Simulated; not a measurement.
# CaZnF4 (CaZnF4): the cost of one run

Computed with an electronic-structure code (DFT PBE, scalar-relativistic, plane waves, PAW, unless a step's input says otherwise).

### 1 Starting point

Symmetry: I4_1/a, No. 88, tetragonal system. Conventional cell: a = 5.323 Å, b = 5.323 Å, c = 11.012 Å, α = 90.00°, β = 90.00°, γ = 90.00°. Ca (site symmetry -4) has 8 F at 2.31 to 2.42 Å as nearest neighbours. Zn (site symmetry -4) has 4 F at 1.93 Å as nearest neighbours. Around F (site symmetry 1) lie 1 Zn at 1.93 Å and 2 Ca at 2.31 to 2.42 Å.

As a file:

```
CELL_PARAMETERS angstrom
-2.66150 2.66150 5.50600
2.66150 -2.66150 5.50600
2.66150 2.66150 -5.50600
ATOMIC_POSITIONS crystal
Ca 0.50000 0.50000 0.00000
Ca 0.25000 0.75000 0.50000
Zn 0.00000 0.00000 0.00000
Zn 0.75000 0.25000 0.50000
F 0.25200 0.35700 0.42500
F 0.10700 0.18200 0.60500
F 0.93200 0.82700 0.57500
F 0.57700 0.50200 0.39500
F 0.49800 0.89300 0.07500
F 0.64300 0.06800 0.89500
F 0.81800 0.42300 0.92500
F 0.17300 0.74800 0.10500
```

The structure rests on an entry of the Crystallography Open Database; cell or positions may have been set otherwise for this series.

### 2 Cell and atoms relaxed at 0 GPa

File input.yaml:

```yaml
crystal:
  lattice:
    - [-2.6615, 2.6615, 5.506]
    - [2.6615, -2.6615, 5.506]
    - [2.6615, 2.6615, -5.506]
  atoms:
    - { symbol: Ca, position: [0.5, 0.5, 0.0] }
    - { symbol: Ca, position: [0.25, 0.75, 0.5] }
    - { symbol: Zn, position: [0.0, 0.0, 0.0] }
    - { symbol: Zn, position: [0.75, 0.25, 0.5] }
    - { symbol: F, position: [0.252, 0.357, 0.425] }
    - { symbol: F, position: [0.107, 0.182, 0.605] }
    - { symbol: F, position: [0.932, 0.827, 0.575] }
    - { symbol: F, position: [0.577, 0.502, 0.395] }
    - { symbol: F, position: [0.498, 0.893, 0.075] }
    - { symbol: F, position: [0.643, 0.068, 0.895] }
    - { symbol: F, position: [0.818, 0.423, 0.925] }
    - { symbol: F, position: [0.173, 0.748, 0.105] }
scf:
  occupations: { method: fixed }
output:
  forces: true
  stress: true
  eigenvalues: true
  write_density: true
  write_potential: true
  elf: true
  volumetric_format: npy
hamiltonian:
  xc: pbe
basis:
  ecutwfc: 600
kpoints:
  mp_grid: { grid: [5, 5, 5] }
relax:
  f_tol: 0.001
  max_steps: 60
  cell: { stress_tol: 0.005, p_target: 0 }
```

Run with:

```console
dft run input.yaml --threads 8 --pin off --max-ram 24576MiB --backend cpu --events-out ev --progress --plain --runs-dir out
```

Q: Estimate wall time and peak memory on 8 threads of Arm Neoverse N1, shared host.

About 70 s, with a peak of 1.2 GiB.
